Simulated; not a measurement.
# LuAlP2: how the settings move a single-point run

Aim: see which settings change the result for LuAlP2, by how much, and at what cost. The cell is built on a prototype (ordering on rocksalt) and needn't be the phase found in nature.

Computed with an electronic-structure code (reference: DFT, PBEsol, plane waves, PAW, unless a step's input says otherwise).

3 further runs of the same task are left out: 1 for a known fault of the program, 2 that didn't finish.

## 1. Starting point

The structure is tetragonal, space group P4/mmm (No. 123). Conventional cell: a = 3.755 Å, b = 3.755 Å, c = 5.432 Å, α = 90.00°, β = 90.00°, γ = 90.00°. Al (site symmetry 4/mmm) is surrounded by 6 P at 2.66 to 2.72 Å. P (site symmetry 4/mmm) is surrounded by 4 Lu at 2.66 Å and 2 Al at 2.72 Å. Around Lu (site symmetry 4/mmm) lie 6 P at 2.66 to 2.72 Å. Around P (site symmetry 4/mmm) lie 4 Al at 2.66 Å and 2 Lu at 2.72 Å.

Structure file:

```cif
data_structure
_symmetry_space_group_name_H-M 'P4/mmm'
_symmetry_Int_Tables_number 123
_cell_length_a 3.7551
_cell_length_b 3.7551
_cell_length_c 5.4323
_cell_angle_alpha 90.000
_cell_angle_beta 90.000
_cell_angle_gamma 90.000
_cell_volume 76.60
loop_
_atom_site_label
_atom_site_type_symbol
_atom_site_symmetry_multiplicity
_atom_site_Wyckoff_symbol
_atom_site_fract_x
_atom_site_fract_y
_atom_site_fract_z
_atom_site_occupancy
Al1 Al 1 a 0.00000 0.00000 0.00000 1
P1 P 1 b 0.00000 0.00000 0.50000 1
Lu1 Lu 1 d 0.50000 0.50000 0.50000 1
P2 P 1 c 0.50000 0.50000 0.00000 1
```

## 2. Baseline

input.yaml reads:

```yaml
crystal:
  lattice:
    - [3.7551134063, 0.0, 0.0]
    - [0.0, 3.7551134063, 0.0]
    - [0.0, 0.0, 5.4322892763]
  atoms:
    - { symbol: Al, position: [0.0, 0.0, 0.0] }
    - { symbol: P, position: [0.0, 0.0, 0.5] }
    - { symbol: Lu, position: [0.5, 0.5, 0.5] }
    - { symbol: P, position: [0.5, 0.5, 0.0] }
kpoints:
  mp_grid: { grid: [6, 6, 4] }
hamiltonian:
  xc: pbesol
scf:
  occupations: { method: fermi_dirac, width: 0.02 }
  n_extra_bands: 5
output:
  forces: true
  stress: true
  eigenvalues: true
```

Started as:

```sh
dft run input.yaml --threads 4 --pin off --max-ram 3686MiB --backend cpu --events-out ev --progress --plain --runs-dir out
```

Standard output, shortened:

```text
Warning: RAYON_NUM_THREADS=4 ignored (pool sized by the plan → 4); use --threads N
scf.n_extra_bands = 5 over 19 filled bands (N_el = 38.0): the run solves 24 bands
[...]
Pseudopotentials: kind: paw
Pseudopotential: Al, paw, valence charge 3, recommended cutoff 420 eV (normal), Al.paw
Pseudopotential: P, paw, valence charge 5, recommended cutoff 420 eV (normal), P.paw
Pseudopotential: Lu, paw, valence charge 25, recommended cutoff 420 eV (normal), Lu.paw
Functional definition: PBEsol
[...]
Crystal: 4 atoms, lattice volume = 76.600 Å³
Basis set: ecut = 420 eV, 1475 PW (Γ), exchange–correlation on 54×54×80 points (8 copies of the dense FFT grid, shifted against one another)
Bands: 24, of which v1, the nominal top of the filled ones, is band 19 counted from 1 (18 counted from 0)
Symmetry: 16 space group operations
Space group: P4/mmm (ITA 123), of the structure as read, at distance tolerance 4.2e-5 Å
k-points: 30 of 144
[...]
SCF iter   1: F=—  HF=-16619.405925 eV  |F-HF|=—  |Δ(HF+E_count)|=         —  Δρ=3.83e-3  dr2=1.69e-2  ethr=1.77e-3  ⟨swp⟩=7.4  Hψ=3709  notcnv=0
[...]
SCF iter   7: F=-16619.401507 eV  HF=-16619.401507 eV  |F-HF|=7.97e-9  |Δ(HF+E_count)|=   7.30e-8  Δρ=3.02e-6  dr2=1.04e-8  ethr=2.63e-10  ⟨swp⟩=9.6  Hψ=3948  notcnv=0
[...]
SCF converged after 7 iterations
Free energy (F): -16619.401507 eV
[...]
E sigma→0 (E₀):  -16619.400711 eV
Entropy (-TS):   -0.001591 eV (-0.398 meV/atom)
Fermi energy:    10.010157 eV
[...]
--- Forces (eV/Å), atoms counted from 1 ---
  atom   1  Al    -0.00000000    -0.00000000     0.00000000
  atom   2  P     -0.00000000    -0.00000000     0.00000000
  atom   3  Lu     0.00000000     0.00000000     0.00000000
  atom   4  P      0.00000000    -0.00000000     0.00000000
[...]
--- Stress (GPa, compression-positive) ---
       -2.582580       0.000000       0.000000
        0.000000      -2.582580       0.000000
        0.000000       0.000000      -2.070864
  P = ⅓ Tr σ = -2.4120 GPa (-24.120 kbar)
--- Band table (eV; the first three rows and the last of 30) ---
  k-point 0: bands = ["-45.2570", "-16.0426", "-15.9567", "-15.9567", "-1.7031", "0.4992", "5.6078", "5.8374", "5.8374", "5.8897", "5.9102", "5.9205", "5.9205", "5.9301", "8.4780", "8.4780", "9.5971", "9.9616", "10.7849", "10.7895", "10.7895", "12.8997", "12.8997", "13.1824"]
[...]
```

Run time: 1 s. Hardware: 4 threads of an Arm CPU, shared host; peak memory 0.4 GiB.

## 3. Variant: mp_grid.grid [5, 5, 5]

input.yaml: that of step 2 with these lines changed.

```diff
@@ -11,3 +11,3 @@
 kpoints:
-  mp_grid: { grid: [6, 6, 4] }
+  mp_grid: { grid: [5, 5, 5] }
 hamiltonian:
```

Started as:

```sh
dft run input.yaml --threads 4 --pin off --max-ram 3686MiB --backend cpu --events-out ev --progress --plain --runs-dir out
```

Standard output, shortened:

```text
Warning: RAYON_NUM_THREADS=4 ignored (pool sized by the plan → 4); use --threads N
scf.n_extra_bands = 5 over 19 filled bands (N_el = 38.0): the run solves 24 bands
[...]
[... 5 set-up lines as earlier in the session ...]
[...]
Crystal: 4 atoms, lattice volume = 76.600 Å³
Basis set: ecut = 420 eV, 1475 PW (Γ), exchange–correlation on 54×54×80 points (8 copies of the dense FFT grid, shifted against one another)
Bands: 24, of which v1, the nominal top of the filled ones, is band 19 counted from 1 (18 counted from 0)
[... 2 set-up lines as earlier in the session ...]
[...]
SCF iter   1: F=—  HF=-16619.412755 eV  |F-HF|=—  |Δ(HF+E_count)|=         —  Δρ=3.68e-3  dr2=1.69e-2  ethr=1.77e-3  ⟨swp⟩=7.3  Hψ=2265  notcnv=0
[...]
SCF iter   7: F=-16619.407844 eV  HF=-16619.407844 eV  |F-HF|=2.19e-8  |Δ(HF+E_count)|=   3.76e-7  Δρ=7.13e-6  dr2=5.62e-8  ethr=2.63e-10  ⟨swp⟩=9.1  Hψ=2710  notcnv=0
[...]
SCF converged after 7 iterations
Free energy (F): -16619.407844 eV
[...]
E sigma→0 (E₀):  -16619.407199 eV
Entropy (-TS):   -0.001290 eV (-0.323 meV/atom)
Fermi energy:    9.942154 eV
[...]
--- Forces (eV/Å), atoms counted from 1 ---
  atom   1  Al     0.00000000     0.00000000     0.00000000
  atom   2  P      0.00000000     0.00000000     0.00000000
  atom   3  Lu     0.00000000     0.00000000     0.00000000
  atom   4  P      0.00000000    -0.00000000     0.00000000
[...]
--- Stress (GPa, compression-positive) ---
       -2.308441       0.000000       0.000000
        0.000000      -2.308441       0.000000
        0.000000       0.000000      -2.214022
  P = ⅓ Tr σ = -2.2770 GPa (-22.770 kbar)
--- Band table (eV; the first three rows and the last of 18) ---
[... band rows left out ...]
[...]
```

Wall time 0.78 s (4 threads of an Arm CPU, shared host); peak memory 0.38 GiB.

Changing the k-point mesh moves the energy by -1.6 meV/atom. The energy is not variational in the mesh, so the sign tells nothing.

## 4. Changing settings: mixing.ndim 1

input.yaml: that of step 2 with these lines changed.

```diff
@@ -17,2 +17,4 @@
   n_extra_bands: 5
+  mixing: { ndim: 1 }
+  max_iter: 91
 output:
```

Started as:

```sh
dft run input.yaml --threads 4 --pin off --max-ram 3686MiB --backend cpu --events-out ev --progress --plain --runs-dir out
```

Standard output, shortened:

```text
Warning: RAYON_NUM_THREADS=4 ignored (pool sized by the plan → 4); use --threads N
scf.n_extra_bands = 5 over 19 filled bands (N_el = 38.0): the run solves 24 bands
[...]
[... 5 set-up lines as earlier in the session ...]
[...]
Crystal: 4 atoms, lattice volume = 76.600 Å³
Basis set: ecut = 420 eV, 1475 PW (Γ), exchange–correlation on 54×54×80 points (8 copies of the dense FFT grid, shifted against one another)
Bands: 24, of which v1, the nominal top of the filled ones, is band 19 counted from 1 (18 counted from 0)
[... 2 set-up lines as earlier in the session ...]
[...]
SCF iter   1: F=—  HF=-16619.405925 eV  |F-HF|=—  |Δ(HF+E_count)|=         —  Δρ=3.83e-3  dr2=1.69e-2  ethr=1.77e-3  ⟨swp⟩=7.4  Hψ=3709  notcnv=0
[...]
SCF iter  21: F=-16619.401507 eV  HF=-16619.401507 eV  |F-HF|=3.90e-9  |Δ(HF+E_count)|=   1.11e-9  Δρ=1.35e-6  dr2=4.66e-9  ethr=2.26e-11  ⟨swp⟩=7.1  Hψ=3278  notcnv=0
[...]
SCF converged after 21 iterations
Free energy (F): -16619.401507 eV
[...]
E sigma→0 (E₀):  -16619.400711 eV
Entropy (-TS):   -0.001591 eV (-0.398 meV/atom)
Fermi energy:    10.010169 eV
[...]
--- Forces (eV/Å), atoms counted from 1 ---
  atom   1  Al     0.00000000    -0.00000000     0.00000000
  atom   2  P      0.00000000     0.00000000     0.00000000
  atom   3  Lu     0.00000000     0.00000000     0.00000000
  atom   4  P      0.00000000    -0.00000000     0.00000000
[...]
--- Stress (GPa, compression-positive) ---
       -2.582578       0.000000       0.000000
        0.000000      -2.582578       0.000000
        0.000000       0.000000      -2.070698
  P = ⅓ Tr σ = -2.4120 GPa (-24.120 kbar)
--- Band table (eV; the first three rows and the last of 30) ---
[... band rows left out ...]
[...]
```

Run time: 1.6 s. Hardware: 4 threads of an Arm CPU, shared host; peak memory 0.4 GiB.

Same state: the changed mixing leaves the energy within 0.5 meV/atom. Cost: 21 SCF cycles against 7.

## 5. Changed: ecutwfc 900

input.yaml: that of step 2 with these lines changed.

```diff
@@ -21 +21,3 @@
   eigenvalues: true
+basis:
+  ecutwfc: 900
```

Started as:

```sh
dft run input.yaml --threads 4 --pin off --max-ram 3686MiB --backend cpu --events-out ev --progress --plain --runs-dir out
```

Standard output, shortened:

```text
Warning: RAYON_NUM_THREADS=4 ignored (pool sized by the plan → 4); use --threads N
scf.n_extra_bands = 5 over 19 filled bands (N_el = 38.0): the run solves 24 bands
[...]
[... 5 set-up lines as earlier in the session ...]
[...]
Crystal: 4 atoms, lattice volume = 76.600 Å³
Basis set: ecut = 900 eV, 4687 PW (Γ), exchange–correlation on 80×80×108 points (8 copies of the dense FFT grid, shifted against one another)
Bands: 24, of which v1, the nominal top of the filled ones, is band 19 counted from 1 (18 counted from 0)
[... 2 set-up lines as earlier in the session ...]
[...]
SCF iter   1: F=—  HF=-16619.408529 eV  |F-HF|=—  |Δ(HF+E_count)|=         —  Δρ=3.83e-3  dr2=1.68e-2  ethr=1.77e-3  ⟨swp⟩=7.0  Hψ=3516  notcnv=0
[...]
SCF iter   7: F=-16619.404747 eV  HF=-16619.404747 eV  |F-HF|=2.03e-8  |Δ(HF+E_count)|=   6.75e-8  Δρ=4.85e-6  dr2=2.99e-8  ethr=2.63e-10  ⟨swp⟩=9.1  Hψ=3455  notcnv=0
[...]
SCF converged after 7 iterations
Free energy (F): -16619.404747 eV
[...]
E sigma→0 (E₀):  -16619.403952 eV
Entropy (-TS):   -0.001590 eV (-0.398 meV/atom)
Fermi energy:    10.009867 eV
[...]
--- Forces (eV/Å), atoms counted from 1 ---
  atom   1  Al    -0.00000000     0.00000000     0.00000000
  atom   2  P      0.00000000     0.00000000     0.00000000
  atom   3  Lu     0.00000000     0.00000000     0.00000000
  atom   4  P      0.00000000    -0.00000000     0.00000000
[...]
--- Stress (GPa, compression-positive) ---
       -2.590249       0.000000       0.000000
        0.000000      -2.590249       0.000000
        0.000000       0.000000      -2.077247
  P = ⅓ Tr σ = -2.4192 GPa (-24.192 kbar)
--- Band table (eV; the first three rows and the last of 30) ---
[... band rows left out ...]
[...]
```

Wall time 2 s (4 threads of an Arm CPU, shared host); peak memory 0.59 GiB.

Changing the cutoff moves the energy by -0.8 meV/atom. More plane waves (900 against 420 eV) lower the energy, so the reference carries about that much basis error.

## 6. Changing settings: ecutwfc 300

input.yaml: that of step 2 with these lines changed.

```diff
@@ -21 +21,3 @@
   eigenvalues: true
+basis:
+  ecutwfc: 300
```

Started as:

```sh
dft run input.yaml --threads 4 --pin off --max-ram 3686MiB --backend cpu --events-out ev --progress --plain --runs-dir out
```

Standard output, shortened:

```text
Warning: basis.ecutwfc = 300 eV is below the records' recommended 420 eV, and the density's cutoff is lower with it unless basis.ecutrho_ratio is high enough to keep the records' density cutoff: compare with a run at a higher cutoff
Warning: RAYON_NUM_THREADS=4 ignored (pool sized by the plan → 4); use --threads N
scf.n_extra_bands = 5 over 19 filled bands (N_el = 38.0): the run solves 24 bands
[...]
[... 5 set-up lines as earlier in the session ...]
[...]
Crystal: 4 atoms, lattice volume = 76.600 Å³
Basis set: ecut = 300 eV, 919 PW (Γ), exchange–correlation on 48×48×64 points (8 copies of the dense FFT grid, shifted against one another)
Bands: 24, of which v1, the nominal top of the filled ones, is band 19 counted from 1 (18 counted from 0)
[...]
[... 1 set-up line as earlier in the session ...]
k-points: 30 of 144
[...]
SCF iter   1: F=—  HF=-16619.258929 eV  |F-HF|=—  |Δ(HF+E_count)|=         —  Δρ=4.14e-3  dr2=1.83e-2  ethr=1.77e-3  ⟨swp⟩=6.9  Hψ=3421  notcnv=0
[...]
SCF iter   8: F=-16619.253304 eV  HF=-16619.253304 eV  |F-HF|=1.06e-8  |Δ(HF+E_count)|=   8.88e-9  Δρ=2.20e-6  dr2=1.12e-8  ethr=1.79e-10  ⟨swp⟩=4.2  Hψ=2531  notcnv=0
[...]
SCF converged after 8 iterations
Free energy (F): -16619.253304 eV
[...]
E sigma→0 (E₀):  -16619.252509 eV
Entropy (-TS):   -0.001590 eV (-0.397 meV/atom)
Fermi energy:    10.013549 eV
[...]
--- Forces (eV/Å), atoms counted from 1 ---
  atom   1  Al    -0.00000000    -0.00000000     0.00000000
  atom   2  P      0.00000000     0.00000000     0.00000000
  atom   3  Lu     0.00000000     0.00000000     0.00000000
  atom   4  P      0.00000000     0.00000000     0.00000000
[...]
--- Stress (GPa, compression-positive) ---
       -2.370134       0.000000       0.000000
        0.000000      -2.370134       0.000000
        0.000000       0.000000      -1.847083
  P = ⅓ Tr σ = -2.1958 GPa (-21.958 kbar)
--- Band table (eV; the first three rows and the last of 30) ---
[... band rows left out ...]
[...]
```

Run time: 0.74 s. Hardware: 4 threads of an Arm CPU, shared host; peak memory 0.36 GiB.

Changing the cutoff moves the energy by +37.1 meV/atom. The lower cutoff gives the higher energy: the smaller basis describes the state less well. The log warns that the cutoff is under what these potentials recommend, so the shift is basis error.

## 7. Changing settings: occupations.width 0.001

input.yaml: that of step 2 with these lines changed.

```diff
@@ -15,3 +15,3 @@
 scf:
-  occupations: { method: fermi_dirac, width: 0.02 }
+  occupations: { method: fermi_dirac, width: 0.001 }
   n_extra_bands: 5
```

Started as:

```sh
dft run input.yaml --threads 4 --pin off --max-ram 3686MiB --backend cpu --events-out ev --progress --plain --runs-dir out
```

Standard output, shortened:

```text
Warning: RAYON_NUM_THREADS=4 ignored (pool sized by the plan → 4); use --threads N
scf.n_extra_bands = 5 over 19 filled bands (N_el = 38.0): the run solves 24 bands
[...]
[... 5 set-up lines as earlier in the session ...]
[...]
Crystal: 4 atoms, lattice volume = 76.600 Å³
Basis set: ecut = 420 eV, 1475 PW (Γ), exchange–correlation on 54×54×80 points (8 copies of the dense FFT grid, shifted against one another)
Bands: 24, of which v1, the nominal top of the filled ones, is band 19 counted from 1 (18 counted from 0)
[... 2 set-up lines as earlier in the session ...]
[...]
SCF iter   1: F=—  HF=-16619.404360 eV  |F-HF|=—  |Δ(HF+E_count)|=         —  Δρ=3.63e-3  dr2=1.47e-2  ethr=1.77e-3  ⟨swp⟩=7.4  Hψ=3719  notcnv=0
[...]
SCF iter   9: F=-16619.400264 eV  HF=-16619.400264 eV  |F-HF|=6.36e-8  |Δ(HF+E_count)|=   9.21e-8  Δρ=9.98e-6  dr2=9.01e-8  ethr=2.63e-10  ⟨swp⟩=9.1  Hψ=3856  notcnv=0
[...]
SCF converged after 9 iterations
Free energy (F): -16619.400264 eV
[...]
E sigma→0 (E₀):  -16619.400237 eV
Entropy (-TS):   -0.000054 eV (-0.013 meV/atom)
Fermi energy:    9.992251 eV
[...]
--- Forces (eV/Å), atoms counted from 1 ---
  atom   1  Al     0.00000000    -0.00000000     0.00000000
  atom   2  P     -0.00000000    -0.00000000     0.00000000
  atom   3  Lu     0.00000000     0.00000000     0.00000000
  atom   4  P      0.00000000     0.00000000     0.00000000
[...]
--- Stress (GPa, compression-positive) ---
       -2.564234       0.000000       0.000000
        0.000000      -2.564234       0.000000
        0.000000       0.000000      -2.065436
  P = ⅓ Tr σ = -2.3980 GPa (-23.980 kbar)
--- Band table (eV; the first three rows and the last of 30) ---
[... band rows left out ...]
[...]
```

Run time: 1.1 s. Hardware: 4 threads of an Arm CPU, shared host; peak memory 0.4 GiB.

Changing the smearing hardly moves the energy: +0.1 meV/atom. Cost: 9 SCF cycles against 7.

## 8. Changing settings: xc lda

input.yaml: that of step 2 with these lines changed.

```diff
@@ -13,3 +13,3 @@
 hamiltonian:
-  xc: pbesol
+  xc: lda
 scf:
```

Started as:

```sh
dft run input.yaml --threads 4 --pin off --max-ram 3686MiB --backend cpu --events-out ev --progress --plain --runs-dir out
```

Standard output, shortened:

```text
Warning: RAYON_NUM_THREADS=4 ignored (pool sized by the plan → 4); use --threads N
scf.n_extra_bands = 5 over 19 filled bands (N_el = 38.0): the run solves 24 bands
[...]
[... 4 set-up lines as earlier in the session ...]
Functional definition: SPW92
[...]
Crystal: 4 atoms, lattice volume = 76.600 Å³
Basis set: ecut = 420 eV, 1475 PW (Γ)
Bands: 24, of which v1, the nominal top of the filled ones, is band 19 counted from 1 (18 counted from 0)
[... 2 set-up lines as earlier in the session ...]
k-points: 30 of 144
[...]
SCF iter   1: F=—  HF=-16461.132712 eV  |F-HF|=—  |Δ(HF+E_count)|=         —  Δρ=4.74e-3  dr2=1.89e-2  ethr=1.77e-3  ⟨swp⟩=7.2  Hψ=3680  notcnv=0
[...]
SCF iter   8: F=-16461.127551 eV  HF=-16461.127551 eV  |F-HF|=1.53e-9  |Δ(HF+E_count)|=   4.36e-8  Δρ=1.92e-6  dr2=2.80e-9  ethr=1.34e-10  ⟨swp⟩=5.1  Hψ=2816  notcnv=0
[...]
SCF converged after 8 iterations
Free energy (F): -16461.127551 eV
[...]
E sigma→0 (E₀):  -16461.126652 eV
Entropy (-TS):   -0.001799 eV (-0.450 meV/atom)
Fermi energy:    9.860179 eV
[...]
--- Forces (eV/Å), atoms counted from 1 ---
  atom   1  Al     0.00000000     0.00000000     0.00000000
  atom   2  P      0.00000000     0.00000000     0.00000000
  atom   3  Lu     0.00000000     0.00000000     0.00000000
  atom   4  P      0.00000000     0.00000000     0.00000000
[...]
--- Stress (GPa, compression-positive) ---
       -4.885860       0.000000       0.000000
        0.000000      -4.885860       0.000000
        0.000000       0.000000      -4.032014
  P = ⅓ Tr σ = -4.6012 GPa (-46.012 kbar)
--- Band table (eV; the first three rows and the last of 30) ---
[... band rows left out ...]
[...]
```

It took 1.1 s on 4 threads of an Arm CPU, shared host; peak memory 0.39 GiB.

A change of functional puts the total energy on another scale; the pressure goes from -2.4 to -4.6 GPa. At this fixed cell a lower pressure means that this functional prefers a smaller volume than the reference.

## 9. Comparison

```csv
run,ending,energy change,pressure (GPa),gap (eV),force (eV/Å),cycles,time
reference,converged,0,-2.4,0.00,0.00,7,1 s
"1: mp_grid.grid [5, 5, 5]",converged,-1.6 meV/atom,-2.3,0.00,0.00,7,0.78 s
2: mixing.ndim 1,converged,0.0 meV/atom,-2.4,0.00,0.00,21,1.6 s
3: ecutwfc 900,converged,-0.8 meV/atom,-2.4,0.00,0.00,7,2 s
4: ecutwfc 300,converged,+37.1 meV/atom,-2.2,0.00,0.00,8,0.74 s
5: occupations.width 0.001,converged,+0.1 meV/atom (σ→0),-2.4,0.00,0.00,9,1.1 s
6: xc lda,converged,not comparable,-4.6,0.00,0.00,8,1.1 s
```

Residual by cycle in the longest SCF loop of each run; runs are numbered as in the table. The quantity is the density residual dr2, in eV.

```csv
cycle,reference,run 1,run 2,run 3,run 4,run 5,run 6
1,0.0169,0.0169,0.0169,0.0168,0.0183,0.0147,0.0189
3,1.3e-4,1.3e-4,0.0014,5.4e-4,0.00142,4.0e-4,0.00223
5,3.0e-6,1.4e-6,2.2e-4,5.1e-6,4.8e-6,7.4e-5,5.4e-6
6,2.6e-7,5.3e-7,9.6e-5,3.7e-7,6.0e-7,4.5e-5,3.6e-7
8,-,-,2.2e-5,-,1.1e-8,9.4e-7,2.8e-9
10,-,-,5.5e-6,-,-,-,-
12,-,-,1.5e-6,-,-,-,-
14,-,-,3.9e-7,-,-,-,-
16,-,-,1.1e-7,-,-,-,-
17,-,-,5.9e-8,-,-,-,-
19,-,-,1.7e-8,-,-,-,-
21,-,-,4.7e-9,-,-,-,-
```

Run 4 ran under the cutoff that the potentials recommend, as the log warns, so basis error is mixed into its values. Of the variants the dearest is «ecutwfc 900» (2 s), the cheapest «ecutwfc 300» (0.74 s), on a shared host.
